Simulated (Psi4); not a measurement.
# wB97X-D/def2-QZVP (density fitting, core potential, sweep point 5) run of OsO4 (osmium tetroxide)

Aim: the vertical singlet–triplet gap of OsO4 (osmium tetroxide) at wB97X-D/def2-QZVP (density fitting, core potential, sweep point 5), from 2 runs. 

The calculation is run with Psi4 1.11.

**1. The system as given**

OsO4 has 5 atoms, charge 0, and is taken as a singlet. SMILES: `[O]=[Os](=[O])(=[O])=[O]`. The shape is that of a PBE0-D4/def2-TZVP optimisation.

Bond lengths: O1–Os2 1.691 Å, Os2–O3 1.691 Å, Os2–O4 1.691 Å, Os2–O5 1.691 Å. Angles: O1–Os2–O3 109.5°, O1–Os2–O4 109.5°, O1–Os2–O5 109.5°, O3–Os2–O4 109.5°, O3–Os2–O5 109.5°, O4–Os2–O5 109.5°.

**2. A single-point energy at wB97X-D/def2-QZVP (density fitting, core potential, sweep point 5)**

File calc.in:

```
memory 1.6 GB

molecule {
  O     -0.891820    -0.135090     1.429830
  Os     0.000000     0.000000     0.000000
  O      1.432030    -0.887020     0.143110
  O     -0.909910    -0.603230    -1.290800
  O      0.369690     1.625340    -0.282130
  symmetry c1
}

set {
  puream               true
  scf_type             df
  dft_radial_points    99
  dft_spherical_points 590
}

energy("wb97x-d/def2-QZVP")
```

The run is started by

```console
$ psi4 calc.in calc.out -n 1
```

calc.out:

```text
[...]
    !!!  WARNING: ECP capability is in beta. Please check occupations closely.  !!!
[...]
  Running in c1 symmetry.
[...]
  Nuclear repulsion =  233.872237542122008
[...]
  Multiplicity = 1
[...]
  Nalpha       = 24
  Nbeta        = 24
[...]
    Number of basis functions: 300
[...]
   @DF-RKS iter   1:  -390.14355961007561    8.07454e-02   6.83283e-03 DIIS/ADIIS
[...]
   @DF-RKS iter  11:  -391.68837308120175   -3.63389e-08   5.49824e-07 DIIS
[...]
    Orbital Energies [Eh]
    ---------------------
    Doubly Occupied:
       1A    -19.347049     2A    -19.347041     3A    -19.347037
       4A    -19.347031     5A     -3.821251     6A     -2.244703
       7A     -2.244703     8A     -2.244701     9A     -1.133650
      10A     -1.108347    11A     -1.108343    12A     -1.108339
      13A     -0.640747    14A     -0.640746    15A     -0.631551
      16A     -0.631549    17A     -0.631548    18A     -0.537401
      19A     -0.483583    20A     -0.483581    21A     -0.483580
      22A     -0.456345    23A     -0.456344    24A     -0.456336
[...]
  @DF-RKS Final Energy:  -391.68837308120175
   => Energetics <=
    Nuclear Repulsion Energy =            233.8722375421220079
    One-Electron Energy =               -1032.7276067009504459
    Two-Electron Energy =                 437.5234903617098894
    DFT Exchange-Correlation Energy =     -30.3557898390313667
    Empirical Dispersion Energy =          -0.0007044450517663
    VV10 Nonlocal Energy =                  0.0000000000000000
    Total Energy =                       -391.6883730812017461
[...]
 Multipole Moments:
 ------------------------------------------------------------------------------------
     Multipole            Electronic (a.u.)      Nuclear  (a.u.)        Total (a.u.)
 ------------------------------------------------------------------------------------
 L = 1.  Multiply by 2.5417464519 to convert [e a0] to [Debye]
 Dipole X            :          0.0001983           -0.0000945            0.0001038
 Dipole Y            :          0.0000616            0.0000000            0.0000616
 Dipole Z            :         -0.0000974            0.0000945           -0.0000029
 Magnitude           :                                                    0.0001207
[...]
```

It took 68 s on 1 thread of Intel Xeon at 2.70GHz, shared host; peak memory 1.4 GiB.

**3. The triplet, same level**

File job.in:

```
memory 1600 mb

molecule molecule1 {
  0 3
  O     -0.891820    -0.135090     1.429830
  Os     0.000000     0.000000     0.000000
  O      1.432030    -0.887020     0.143110
  O     -0.909910    -0.603230    -1.290800
  O      0.369690     1.625340    -0.282130
  units angstrom
  symmetry c1
}

set basis def2-QZVP
set reference uks
set puream true
set scf_type df
set dft_radial_points 99
set dft_spherical_points 590
set maxiter 100

energy_value, wavefunction = energy('wb97x-d', return_wfn=True)
```

The run is started by

```console
$ psi4 -n 1 job.in job.out
```

job.out:

```text
[...]
    !!!  WARNING: ECP capability is in beta. Please check occupations closely.  !!!
[...]
  Running in c1 symmetry.
[...]
  Nuclear repulsion =  233.872237542122008
[...]
  Multiplicity = 3
[...]
  Nalpha       = 25
  Nbeta        = 23
[...]
    Number of basis functions: 300
[...]
   @DF-UKS iter   1:  -390.43953028022901   -2.15225e-01   5.79872e-03 ADIIS/DIIS
[...]
   @DF-UKS iter  48:  -391.55524677877452   -5.09100e-07   6.83125e-07 DIIS
[...]
   @S^2 Observed:                2.020798175E+00
[...]
    Orbital Energies [Eh]
    ---------------------
    Alpha Occupied:
       1A    -19.380111     2A    -19.379918     3A    -19.323731
       4A    -19.323480     5A     -3.777586     6A     -2.212782
       7A     -2.208491     8A     -2.204480     9A     -1.167960
      10A     -1.151210    11A     -1.098306    12A     -1.087178
      13A     -0.672128    14A     -0.636269    15A     -0.635639
      16A     -0.626964    17A     -0.616035    18A     -0.555989
      19A     -0.543015    20A     -0.501315    21A     -0.497104
      22A     -0.466937    23A     -0.465799    24A     -0.455828
      25A     -0.314574
    Alpha Virtual:
[...]
  @DF-UKS Final Energy:  -391.55524677877452
   => Energetics <=
    Nuclear Repulsion Energy =            233.8722375421220079
    One-Electron Energy =               -1033.0603312692974214
    Two-Electron Energy =                 438.0554509222741899
    DFT Exchange-Correlation Energy =     -30.4218995288214806
    Empirical Dispersion Energy =          -0.0007044450517663
    VV10 Nonlocal Energy =                  0.0000000000000000
    Total Energy =                       -391.5552467787745172
[...]
 Multipole Moments:
 ------------------------------------------------------------------------------------
     Multipole            Electronic (a.u.)      Nuclear  (a.u.)        Total (a.u.)
 ------------------------------------------------------------------------------------
 L = 1.  Multiply by 2.5417464519 to convert [e a0] to [Debye]
 Dipole X            :          0.1230049           -0.0000945            0.1229104
 Dipole Y            :         -0.3559494            0.0000000           -0.3559494
 Dipole Z            :         -0.2738461            0.0000945           -0.2737516
 Magnitude           :                                                    0.4655608
[...]
```

Wall time 6 min (1 thread of Intel Xeon at 2.70GHz, shared host); peak memory 1.4 GiB.

**4. What came out**

Level: wB97X-D/def2-QZVP (density fitting, core potential, sweep point 5).

| quantity | value |
| --- | --- |
| singlet: total energy | -391.68837 Eh |
| singlet: dipole moment | 0.00 D |
| singlet: HOMO energy | -12.42 eV |
| singlet: LUMO energy | -2.42 eV |
| singlet: HOMO–LUMO gap | 9.99 eV |
| singlet: dispersion energy | -1.85 kJ/mol |
| triplet: total energy | -391.55525 Eh |
| triplet: dipole moment | 1.18 D |
| triplet: HOMO energy (highest over α and β) | -8.56 eV |
| triplet: LUMO energy (lowest over α and β) | -5.79 eV |
| triplet: dispersion energy | -1.85 kJ/mol |
| triplet: ⟨S²⟩ | 2.021 |
| vertical energy of the triplet above the singlet | 3.623 eV |

What this shows: At this shape the triplet lies 3.62 eV (350 kJ/mol) above the singlet.
